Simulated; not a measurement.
# BSbC5: one candidate structure, part 2 of 3

Where does BSbC5 go from the start given, ZnPd5Se type (P4/mmm, No. 123)?

DFT PBE, scalar-relativistic, plane waves, PAW. Earlier steps stand in the parts before.

## 4. Full relaxation

Contents of input.yaml:

```yaml
crystal:
  lattice:
    - [3.6636085567, 0.0, 0.0]
    - [0.0, 3.6636085567, 0.0]
    - [0.0, 0.0, 5.0575813897]
  atoms:
    - { symbol: B, position: [0.5, 0.5, 0.0] }
    - { symbol: Sb, position: [0.0, 0.0, 0.5] }
    - { symbol: C, position: [0.5, 0.0, 0.8586172495] }
    - { symbol: C, position: [0.0, 0.5, 0.8586172495] }
    - { symbol: C, position: [0.5, 0.0, 0.1413827505] }
    - { symbol: C, position: [0.0, 0.5, 0.1413827505] }
    - { symbol: C, position: [0.0, 0.0, 0.0] }
basis:
  ecutwfc: 420
kpoints:
  mp_grid: { grid: [10, 10, 8] }
hamiltonian:
  xc: pbe
scf:
  occupations: { method: gaussian, width: 0.1 }
output:
  forces: true
  stress: true
  eigenvalues: true
  write_density: true
  write_potential: true
  elf: true
  volumetric_format: npy
relax:
  adjacent_minimum: "off"
  f_tol: 0.01
  max_steps: 80
  cell: { stress_tol: 0.05 }
```

The run is started by

```
dft run input.yaml --threads 1 --pin off --max-ram 2560MiB --backend cpu --events-out ev --progress --plain --runs-dir out
```

The log of the run:

```text
Warning: RAYON_NUM_THREADS=1 ignored (pool sized by the plan → 1); use --threads N
Engine: dft, x86_64-unknown-linux-gnu
Pseudopotentials: kind: paw
Pseudopotential: B, paw, valence charge 3, recommended cutoff 420 eV (normal), B.paw
Pseudopotential: Sb, paw, valence charge 15, recommended cutoff 420 eV (normal), Sb.paw
Pseudopotential: C, paw, valence charge 4, recommended cutoff 420 eV (normal), C.paw
Functional definition: PBE
  parameter kappa = 0.804
  parameter beta = 0.06672455060314922
  exchange = pbe_x(kappa = kappa, mu = beta*pi^2/3)
  correlation = pbe_c(beta = beta)
Crystal: 7 atoms, lattice volume = 67.883 Å³
Basis set: ecut = 420 eV, 1313 PW (Γ), exchange–correlation on 50×50×72 points (8 copies of the dense FFT grid, shifted against one another)
Bands: 26, of which v1, the nominal top of the filled ones, is band 19 counted from 1 (18 counted from 0)
Symmetry: 16 space group operations
Space group: P4/mmm (ITA 123), of the structure as read, at distance tolerance 4.1e-5 Å
k-points: 105 of 800
Non-local potential: B, projectors of the file, l = 0: 2, l = 1: 2, l = 2: 1
Non-local potential: Sb, projectors of the file, l = 0: 2, l = 1: 2, l = 2: 2, l = 3: 2
Non-local potential: C, projectors of the file, l = 0: 2, l = 1: 2, l = 2: 1
PAW form: soft (Blöchl's): semilocal exchange-correlation on the pseudo side does not see the compensation charge
PAW one-centre angular grid: B, 110 points (default); XC on 64 Gauss nodes
PAW one-centre angular grid: Sb, 590 points (default); XC on 64 Gauss nodes
PAW one-centre angular grid: C, 110 points (default); XC on 64 Gauss nodes
Initial density: superposition of atomic densities (neutral atoms: chi_scale 0, normalization atom), corrected by the library's trained network
Initial wavefunctions: pseudopotential atomic-orbital guess
Functional: x = pbe(κ = 0.804, μ = 0.2195149727645171), c = pbe(β = 0.06672455060314922)
SCF iter   1: F=—  HF=-7878.191215 eV  |F-HF|=—  |Δ(HF+E_count)|=         —  Δρ=1.07e-2  dr2=6.62e-2  ethr=1.77e-3  ⟨swp⟩=5.8  Hψ=12357  notcnv=0  defer=3
preconditioner: auto → LDOS  [metal: Δε(μ)=0.034 eV  Ē_g=10.620 eV  σ=0.100 eV  W_gap=0.19  n_scr=18 (ndim 8)  ℏωp=23.8 eV  f_vac=0.015  D(μ)=1.35/eV (n_scr^D=6)  β→1.0]
SCF iter   2: F=—  HF=-7878.183363 eV  |F-HF|=—  |Δ(HF+E_count)|=   7.85e-3  Δρ=4.79e-3  dr2=1.80e-2  ethr=1.74e-4  ⟨swp⟩=2.0  Hψ=5281  notcnv=0  defer=199
SCF iter   3: F=—  HF=-7878.178607 eV  |F-HF|=—  |Δ(HF+E_count)|=   4.76e-3  Δρ=6.02e-4  dr2=2.93e-4  ethr=4.74e-5  ⟨swp⟩=2.0  Hψ=3878  notcnv=0  defer=199
SCF iter   4: F=—  HF=-7878.178634 eV  |F-HF|=—  |Δ(HF+E_count)|=   2.63e-5  Δρ=1.20e-4  dr2=1.45e-5  ethr=7.70e-7  ⟨swp⟩=2.0  Hψ=3776  notcnv=0  defer=199
SCF iter   5: F=—  HF=-7878.178647 eV  |F-HF|=—  |Δ(HF+E_count)|=   1.37e-5  Δρ=2.65e-5  dr2=4.78e-7  ethr=3.82e-8  ⟨swp⟩=2.0  Hψ=3764  notcnv=0  defer=195
SCF iter   6: F=-7878.178648 eV  HF=-7878.178648 eV  |F-HF|=1.45e-8  |Δ(HF+E_count)|=   4.98e-7  Δρ=4.93e-6  dr2=1.12e-8  ethr=2.63e-10  ⟨swp⟩=13.6  Hψ=20425  notcnv=0
SCF 1 converged in 6 iterations: F = -7878.178648 eV  dr2 = 1.12e-8
relax step   1: F+E_penalty+E_count = -7878.17864780 eV  Δ(F+E_penalty+E_count) = +0.000e0 eV  max|allowed force component| = 4.984e-1 eV/Å  Δτ_max = 0.0000 Å  P = -0.203 GPa  Ω = 67.883 Å³  (6 SCF iters, dr2 threshold 1.00e-7 eV, accepted)
Crystal: 7 atoms, lattice volume = 67.138 Å³
Basis set: ecut = 420 eV, 1321 PW (Γ), exchange–correlation on 50×50×72 points (8 copies of the dense FFT grid, shifted against one another)
Initial density: handed on by an earlier stage of this run
Initial wavefunctions: those handed on with the density
iter 1 solved again at ethr=5.31e-5 eV; its pass at ethr=3.10e-3 eV (dr2=2.02e-2 eV) is discarded
SCF iter   1: F=—  HF=-7878.211636 eV  |F-HF|=—  |Δ(HF+E_count)|=         —  Δρ=5.88e-3  dr2=2.12e-2  ethr=5.31e-5  ⟨swp⟩=1.9  Hψ=16696  notcnv=0
preconditioner: auto → LDOS  [metal: Δε(μ)=0.027 eV  Ē_g=10.699 eV  σ=0.100 eV  W_gap=0.15  n_scr=18 (ndim 8)  ℏωp=24.0 eV  f_vac=0.019  D(μ)=1.41/eV (n_scr^D=6)  β→1.0]
SCF iter   2: F=—  HF=-7878.206048 eV  |F-HF|=—  |Δ(HF+E_count)|=   5.59e-3  Δρ=1.51e-3  dr2=2.64e-3  ethr=5.31e-5  ⟨swp⟩=2.0  Hψ=4166  notcnv=0
SCF iter   3: F=—  HF=-7878.205349 eV  |F-HF|=—  |Δ(HF+E_count)|=   6.99e-4  Δρ=1.95e-4  dr2=3.70e-5  ethr=6.95e-6  ⟨swp⟩=2.0  Hψ=4006  notcnv=0
SCF iter   4: F=—  HF=-7878.205342 eV  |F-HF|=—  |Δ(HF+E_count)|=   7.00e-6  Δρ=2.47e-5  dr2=2.05e-7  ethr=1.84e-9  ⟨swp⟩=9.7  Hψ=22305  notcnv=0
SCF iter   5: F=-7878.205342 eV  HF=-7878.205342 eV  |F-HF|=1.85e-8  |Δ(HF+E_count)|=   1.78e-7  Δρ=5.75e-6  dr2=3.10e-8  ethr=5.41e-10  ⟨swp⟩=6.9  Hψ=17044  notcnv=0
the search or the solves at the SCF's close seem to have found levels that the self-consistency loop had missed (the run counts 1). By its estimate they hold under 1e-12 electrons; where the run keeps them, the occupations were computed again with them
SCF 2 converged in 5 iterations: F = -7878.205342 eV  dr2 = 3.10e-8
relax step   2: F+E_penalty+E_count = -7878.20534232 eV  Δ(F+E_penalty+E_count) = -2.669e-2 eV  max|allowed force component| = 4.149e-1 eV/Å  Δτ_max = 0.0123 Å  P = +2.403 GPa  Ω = 67.138 Å³  energy of the carried Pulay correction = +1.594e-3 eV  (5 SCF iters, dr2 threshold 7.00e-7 eV, accepted)
Crystal: 7 atoms, lattice volume = 68.247 Å³
Basis set: ecut = 420 eV, 1337 PW (Γ), exchange–correlation on 50×50×72 points (8 copies of the dense FFT grid, shifted against one another)
iter 1 solved again at ethr=5.31e-6 eV; its pass at ethr=3.10e-3 eV (dr2=2.02e-3 eV) is discarded
SCF iter   1: F=—  HF=-7878.223666 eV  |F-HF|=—  |Δ(HF+E_count)|=         —  Δρ=2.04e-3  dr2=1.94e-3  ethr=5.31e-6  ⟨swp⟩=2.0  Hψ=16237  notcnv=0
preconditioner: auto → LDOS  [metal: Δε(μ)=0.023 eV  Ē_g=10.617 eV  σ=0.100 eV  W_gap=0.13  n_scr=18 (ndim 8)  ℏωp=23.8 eV  f_vac=0.023  D(μ)=1.34/eV (n_scr^D=6)  β→1.0]
SCF iter   2: F=—  HF=-7878.223655 eV  |F-HF|=—  |Δ(HF+E_count)|=   1.15e-5  Δρ=8.42e-4  dr2=9.16e-4  ethr=5.11e-6  ⟨swp⟩=2.0  Hψ=4106  notcnv=0
SCF iter   3: F=—  HF=-7878.223389 eV  |F-HF|=—  |Δ(HF+E_count)|=   2.66e-4  Δρ=1.70e-4  dr2=2.12e-5  ethr=2.41e-6  ⟨swp⟩=2.0  Hψ=3879  notcnv=0
SCF iter   4: F=—  HF=-7878.223396 eV  |F-HF|=—  |Δ(HF+E_count)|=   6.95e-6  Δρ=2.48e-5  dr2=3.93e-7  ethr=1.84e-9  ⟨swp⟩=9.2  Hψ=21665  notcnv=0
SCF iter   5: F=-7878.223396 eV  HF=-7878.223396 eV  |F-HF|=6.26e-9  |Δ(HF+E_count)|=   3.67e-9  Δρ=4.83e-6  dr2=1.28e-8  ethr=1.03e-9  ⟨swp⟩=7.0  Hψ=17688  notcnv=0
SCF 3 converged in 5 iterations: F = -7878.223396 eV  dr2 = 1.28e-8
relax step   3: F+E_penalty+E_count = -7878.22339602 eV  Δ(F+E_penalty+E_count) = -1.805e-2 eV  max|allowed force component| = 5.463e-2 eV/Å  Δτ_max = 0.0118 Å  P = +0.556 GPa  Ω = 68.247 Å³  energy of the carried Pulay correction = -7.733e-4 eV  (5 SCF iters, dr2 threshold 7.00e-7 eV, accepted)
Crystal: 7 atoms, lattice volume = 68.573 Å³
iter 1 solved again at ethr=8.94e-7 eV; its pass at ethr=3.10e-3 eV (dr2=3.40e-4 eV) is discarded
SCF iter   1: F=—  HF=-7878.223792 eV  |F-HF|=—  |Δ(HF+E_count)|=         —  Δρ=7.12e-4  dr2=3.32e-4  ethr=8.94e-7  ⟨swp⟩=2.0  Hψ=15234  notcnv=0
preconditioner: auto → LDOS  [metal: Δε(μ)=0.008 eV  Ē_g=10.586 eV  σ=0.100 eV  W_gap=0.04  n_scr=18 (ndim 8)  ℏωp=23.7 eV  f_vac=0.023  D(μ)=1.30/eV (n_scr^D=6)  β→1.0]
SCF iter   2: F=—  HF=-7878.223732 eV  |F-HF|=—  |Δ(HF+E_count)|=   6.01e-5  Δρ=1.89e-4  dr2=3.76e-5  ethr=8.73e-7  ⟨swp⟩=2.0  Hψ=4060  notcnv=0
SCF iter   3: F=—  HF=-7878.223723 eV  |F-HF|=—  |Δ(HF+E_count)|=   9.04e-6  Δρ=3.78e-5  dr2=1.20e-6  ethr=9.90e-8  ⟨swp⟩=2.0  Hψ=3992  notcnv=0
SCF iter   4: F=-7878.223722 eV  HF=-7878.223722 eV  |F-HF|=1.58e-8  |Δ(HF+E_count)|=   2.19e-7  Δρ=5.98e-6  dr2=4.14e-8  ethr=1.84e-9  ⟨swp⟩=10.2  Hψ=19314  notcnv=0
SCF 4 converged in 4 iterations: F = -7878.223722 eV  dr2 = 4.14e-8
relax step   4: F+E_penalty+E_count = -7878.22372232 eV  Δ(F+E_penalty+E_count) = -3.263e-4 eV  max|allowed force component| = 1.286e-2 eV/Å  Δτ_max = 0.0013 Å  P = +0.058 GPa  Ω = 68.573 Å³  energy of the carried Pulay correction = -1.461e-3 eV  (4 SCF iters, dr2 threshold 7.00e-7 eV, accepted)
Crystal: 7 atoms, lattice volume = 68.593 Å³
iter 1 solved again at ethr=2.69e-8 eV; its pass at ethr=3.10e-3 eV (dr2=1.02e-5 eV) is discarded
SCF iter   1: F=—  HF=-7878.223684 eV  |F-HF|=—  |Δ(HF+E_count)|=         —  Δρ=1.01e-4  dr2=1.03e-5  ethr=2.69e-8  ⟨swp⟩=2.3  Hψ=14426  notcnv=0
preconditioner: auto → LDOS  [metal: Δε(μ)=0.013 eV  Ē_g=10.582 eV  σ=0.100 eV  W_gap=0.07  n_scr=18 (ndim 8)  ℏωp=23.7 eV  f_vac=0.022  D(μ)=1.29/eV (n_scr^D=6)  β→1.0]
SCF iter   2: F=—  HF=-7878.223691 eV  |F-HF|=—  |Δ(HF+E_count)|=   6.94e-6  Δρ=7.02e-5  dr2=5.63e-6  ethr=2.69e-8  ⟨swp⟩=2.0  Hψ=4118  notcnv=0
SCF iter   3: F=—  HF=-7878.223689 eV  |F-HF|=—  |Δ(HF+E_count)|=   1.58e-6  Δρ=5.21e-6  dr2=1.88e-8  ethr=1.48e-8  ⟨swp⟩=2.0  Hψ=3853  notcnv=0
SCF iter   4: F=-7878.223689 eV  HF=-7878.223689 eV  |F-HF|=1.13e-10  |Δ(HF+E_count)|=   5.01e-9  Δρ=9.55e-7  dr2=4.59e-10  ethr=2.72e-11  ⟨swp⟩=7.9  Hψ=14672  notcnv=0
SCF 5 converged in 4 iterations: F = -7878.223689 eV  dr2 = 4.59e-10
relax step   5: F+E_penalty+E_count = -7878.22368910 eV  Δ(F+E_penalty+E_count) = +3.322e-5 eV  max|allowed force component| = 2.615e-3 eV/Å  Δτ_max = 0.0002 Å  P = -0.010 GPa  Ω = 68.593 Å³  energy of the carried Pulay correction = -1.502e-3 eV  (4 SCF iters, dr2 threshold 1.03e-8 eV, accepted)
Initial wavefunctions: pseudopotential atomic-orbital guess (no wavefunctions were taken with the density)
iter 1 solved again at ethr=9.05e-8 eV; its pass at ethr=3.10e-3 eV (dr2=3.44e-5 eV) is discarded
SCF iter   1: F=—  HF=-7878.225370 eV  |F-HF|=—  |Δ(HF+E_count)|=         —  Δρ=8.44e-5  dr2=6.00e-7  ethr=9.05e-8  ⟨swp⟩=3.1  Hψ=19350  notcnv=0
preconditioner: auto → LDOS  [metal: Δε(μ)=0.014 eV  Ē_g=10.582 eV  σ=0.100 eV  W_gap=0.08  n_scr=18 (ndim 8)  ℏωp=23.7 eV  f_vac=0.021  D(μ)=1.29/eV (n_scr^D=6)  β→1.0]
SCF iter   2: F=—  HF=-7878.225381 eV  |F-HF|=—  |Δ(HF+E_count)|=   1.17e-5  Δρ=1.25e-5  dr2=1.17e-7  ethr=1.58e-9  ⟨swp⟩=2.0  Hψ=4421  notcnv=0
SCF iter   3: F=—  HF=-7878.225381 eV  |F-HF|=—  |Δ(HF+E_count)|=   2.43e-8  Δρ=4.54e-6  dr2=1.88e-8  ethr=3.08e-10  ⟨swp⟩=2.0  Hψ=4115  notcnv=0
SCF iter   4: F=—  HF=-7878.225381 eV  |F-HF|=—  |Δ(HF+E_count)|=   4.09e-9  Δρ=1.28e-6  dr2=1.18e-9  ethr=4.96e-11  ⟨swp⟩=2.0  Hψ=3682  notcnv=0
SCF iter   5: F=-7878.225381 eV  HF=-7878.225381 eV  |F-HF|=1.36e-11  |Δ(HF+E_count)|=  2.71e-10  Δρ=1.89e-7  dr2=2.49e-11  ethr=1.00e-12  ⟨swp⟩=5.2  Hψ=14458  notcnv=0
SCF 6 converged in 5 iterations: F = -7878.225381 eV  dr2 = 2.49e-11
relax step   6: F+E_penalty+E_count = -7878.22538125 eV  Δ(F+E_penalty+E_count) = -1.692e-3 eV  max|allowed force component| = 3.037e-3 eV/Å  Δτ_max = 0.0000 Å  P = +0.017 GPa  Ω = 68.593 Å³  stress off target by 4.49e-2 GPa  SCF on the basis re-selected at this cell (its energy is not comparable with the rows above)  (5 SCF iters)
basis re-selected at this cell: Δ(F+E_penalty+E_count) = -1.692e-3 eV, ΔP = +0.027 GPa vs the last step (what re-selecting the basis moved, of the pressure what is left beyond the Pulay correction that the steps carried, after the strain that the cell walked since its last selection, with what the two solves' SCF thresholds leave and, on support functions, any second-order correction that the steps lacked; it is no measure of the basis error at this ecutwfc). This SCF's stress stands 4.49e-2 GPa from its target on what of the cell is left free (relax.cell.stress_tol is 5.00e-2 GPa) and its largest allowed force component is 3.04e-3 eV/Å (relax.f_tol is 1.00e-2 eV/Å): within both
SCF converged after 5 iterations
Free energy (F): -7878.225381 eV
Harris-Foulkes:  -7878.225381 eV  (|F-HF|=1.36e-11)
Internal energy: -7878.218933 eV  (E = F + TS)
E sigma→0 (E₀):  -7878.222157 eV
Entropy (-TS):   -0.006448 eV (-0.921 meV/atom)
Fermi energy:    11.297815 eV
--- Per-component energies (eV) ---
  E_band       = -84.872147
  E_kinetic    = 678.676479
  E_local      = -1932.821510  (includes V_loc(G=0)·N_el)
  E_nonlocal   = 509.577937
  E_hartree    = 803.289245
  E_xc         = -406.793789
  E_vxc        = -426.892488  (∫ρ·V_xc dr)
  E_paw        = -5142.863457  (= ΣΔE_a)
  E_vpaw       = -519.991036  (= ΣTr[D̂ρ^β])
  E_aug_tail   = 0.000022  (compensation charges beyond the density's cutoff)
  E_ewald      = -2387.283859
  E_smearing   = -0.006448  (= −TS)
  E_closure    = -0.000000  (closes the sum)
  Σ components = -7878.225381   (vs F -7878.225381, Δ=0.00e0)
--- Forces (eV/Å), atoms counted from 1 ---
  atom   1  B      0.00000000     0.00000000     0.00000000
  atom   2  Sb    -0.00000000    -0.00000000     0.00000000
  atom   3  C      0.00000000     0.00000000     0.00303688
  atom   4  C      0.00000000     0.00000000     0.00303688
  atom   5  C      0.00000000     0.00000000    -0.00303688
  atom   6  C      0.00000000     0.00000000    -0.00303688
  atom   7  C      0.00000000    -0.00000000     0.00000000
  max |Σ_I F_I| component: 9.86e-31 eV/Å
--- Stress (GPa, compression-positive) ---
        0.044942       0.000000       0.000000
        0.000000       0.044942       0.000000
        0.000000       0.000000      -0.039578
  P = ⅓ Tr σ = 0.0168 GPa (0.168 kbar)
--- Band table (eV; the first three rows and the last of 105) ---
  k-point 0: bands = ["-18.7252", "-18.6987", "-18.6891", "-18.6891", "-18.6816", "-8.4135", "-2.9891", "-0.0107", "0.0385", "1.4595", "1.4595", "3.8921", "6.4276", "6.9597", "6.9597", "8.3634", "9.5092", "9.8287", "10.4701", "10.4701", "12.3255", "12.3255", "12.8665", "14.6362", "15.2313", "15.2313"]
  k-point 1: bands = ["-18.7248", "-18.6986", "-18.6892", "-18.6892", "-18.6816", "-8.3976", "-2.9880", "-0.9579", "1.1429", "1.4803", "1.4803", "3.9264", "6.3354", "6.9670", "6.9670", "8.5052", "9.1292", "10.0029", "10.0084", "10.0084", "12.5453", "12.9262", "12.9262", "14.8481", "15.2260", "15.2260"]
  k-point 2: bands = ["-18.7237", "-18.6986", "-18.6895", "-18.6895", "-18.6816", "-8.3581", "-2.9854", "-1.7074", "1.5319", "1.5319", "2.2959", "4.0906", "6.1493", "6.9858", "6.9858", "8.3761", "8.8172", "9.3170", "9.3170", "10.1008", "11.9431", "13.9377", "13.9377", "15.2897", "15.3103", "15.3103"]
  k-point 104: bands = ["-18.7105", "-18.6999", "-18.6999", "-18.6941", "-18.6587", "-5.4866", "-5.4866", "-3.1230", "-0.0025", "0.7624", "2.6793", "2.6793", "6.5908", "7.7774", "7.7774", "9.2725", "9.9555", "10.1265", "12.2804", "12.6487", "12.6487", "12.7747", "12.7747", "14.8569", "15.8401", "15.8401"]
--- Relaxed structure (5 steps of the walk, 5 accepted, 1 SCFs on fresh bases) ---
  F+E_penalty+E_count = -7878.22538125 eV   max|allowed force component| = 3.037e-3 eV/Å   (the final SCF, on the basis selected at the relaxed cell)
  cell:  # Å, volume = 68.5929 Å³
    - [3.712091181932082, -5.405209964695979e-36, 0.0]
    - [-5.405209964695979e-36, 3.712091181932082, 0.0]
    - [0.0, 0.0, 4.977847418854525]
  atoms:
    - { symbol: B, position: [0.5, 0.5, -7.656131098365461e-21] }
    - { symbol: Sb, position: [-5.086114723835156e-34, -4.095235053264626e-35, 0.49999999999999994] }
    - { symbol: C, position: [0.5, -1.5489141175671365e-35, 0.8587244860539714] }
    - { symbol: C, position: [1.877765012603644e-34, 0.5, 0.8587244860539714] }
    - { symbol: C, position: [0.5, -1.5489141175671365e-35, 0.14127551394602839] }
    - { symbol: C, position: [1.853636568253285e-34, 0.5, 0.14127551394602839] }
    - { symbol: C, position: [-2.425312020262557e-34, 1.0795462031528527e-35, -7.656131098365461e-21] }
```

It took 77 s on 1 thread of AMD EPYC 7R43 (Zen 3), shared host; peak memory 0.47 GiB.

Step by step:

| step | E - E(step 1) (eV/cell) | largest force component (eV/Å) | pressure (GPa) | volume (Å³) |
| --- | --- | --- | --- | --- |
| 1 | 0.0000 | 0.4984 | -0.20 | 67.88 |
| 2 | -0.0267 | 0.4149 | 2.40 | 67.14 |
| 3 | -0.0447 | 0.0546 | 0.56 | 68.25 |
| 4 | -0.0451 | 0.0129 | 0.06 | 68.57 |
| 5 | -0.0450 | 0.0026 | -0.01 | 68.59 |
| 6 | -0.0467 | 0.0030 | 0.02 | 68.59 |

Step 1 is the start. Step 6 repeats the geometry before it on a plane-wave basis chosen anew for that cell, so its energy need not be comparable with the rows above.

|  | before | after | change |
| --- | --- | --- | --- |
| a (Å) | 3.664 | 3.712 | +1.3 % |
| b (Å) | 3.664 | 3.712 | +1.3 % |
| c (Å) | 5.058 | 4.978 | -1.6 % |
| volume (Å³/atom) | 9.70 | 9.80 | +1.0 % |
| shortest distance (Å) | 1.430 | 1.406 | -1.7 % |
| space group (0.01 Å) | P4/mmm | P4/mmm | same |

The run keeps the 16 symmetry operations of the start, so it could not have lowered the symmetry.

Density in a lattice plane of the grid's cell (edges 3.71 and 4.98 Å, at 0.000 of the third edge), which holds Sb and C.

Values in e/Å³, 12 rows by 8 columns:
```
 1.64  1.06  0.61  1.21  1.94  1.21  0.61  1.06
 0.65  0.48  0.49  1.26  1.73  1.26  0.49  0.48
 0.36  0.30  0.36  0.86  1.39  0.86  0.36  0.30
 1.11  0.65  0.34  0.35  0.43  0.35  0.34  0.65
 8.94  3.12  0.52  0.19  0.15  0.19  0.52  3.12
21.70  6.78  0.70  0.17  0.10  0.17  0.70  6.78
 8.94  3.12  0.52  0.19  0.15  0.19  0.52  3.12
 1.11  0.65  0.34  0.35  0.43  0.35  0.34  0.65
 0.36  0.30  0.36  0.86  1.39  0.86  0.36  0.30
 0.65  0.48  0.49  1.26  1.73  1.26  0.49  0.48
 1.64  1.06  0.61  1.21  1.94  1.21  0.61  1.06
 1.49  1.31  0.64  1.08  1.91  1.08  0.64  1.31
```
Columns run along the first of these edges and rows up along the second, over one cell in 8 and 12 even steps from the bottom left corner. Atoms in the plane (fractional): Sb at (1.00, 0.50), C at (0.50, 0.86), C at (0.50, 0.14), C at (1.00, 1.00).

ELF in the same plane.

Ten even steps from '0' (0.00) to '9' (0.89):
```
357865677877656875
888766653235666788
887556752025765578
554346887678864345
222236899999863222
222234789998743222
233333467876433333
012333333333333321
000244321112344200
000234321012343200
000244321112344200
012333333333333321
233333467876433333
222234789998743222
222236899999863222
554346887678864345
887556752025765578
888766653235666788
357865677877656875
015765689998656751
```
Columns run along the first of these edges and rows up along the second, over one cell in 18 and 20 even steps from the bottom left corner. Atoms in the plane (fractional): Sb at (1.00, 0.50), C at (0.50, 0.86), C at (0.50, 0.14), C at (1.00, 1.00).

Both are smooth fields of the valence electrons: close to the nuclei they are not physical.

Outside the cores ELF peaks at 0.91 beside C, off the lines to its neighbours, 0.7 Å from C; 0.87 on the C–C line, 0.7 Å from C; 0.67 beside B, off the lines to its neighbours, 0.8 Å from B.

[end of part 2 of 3]
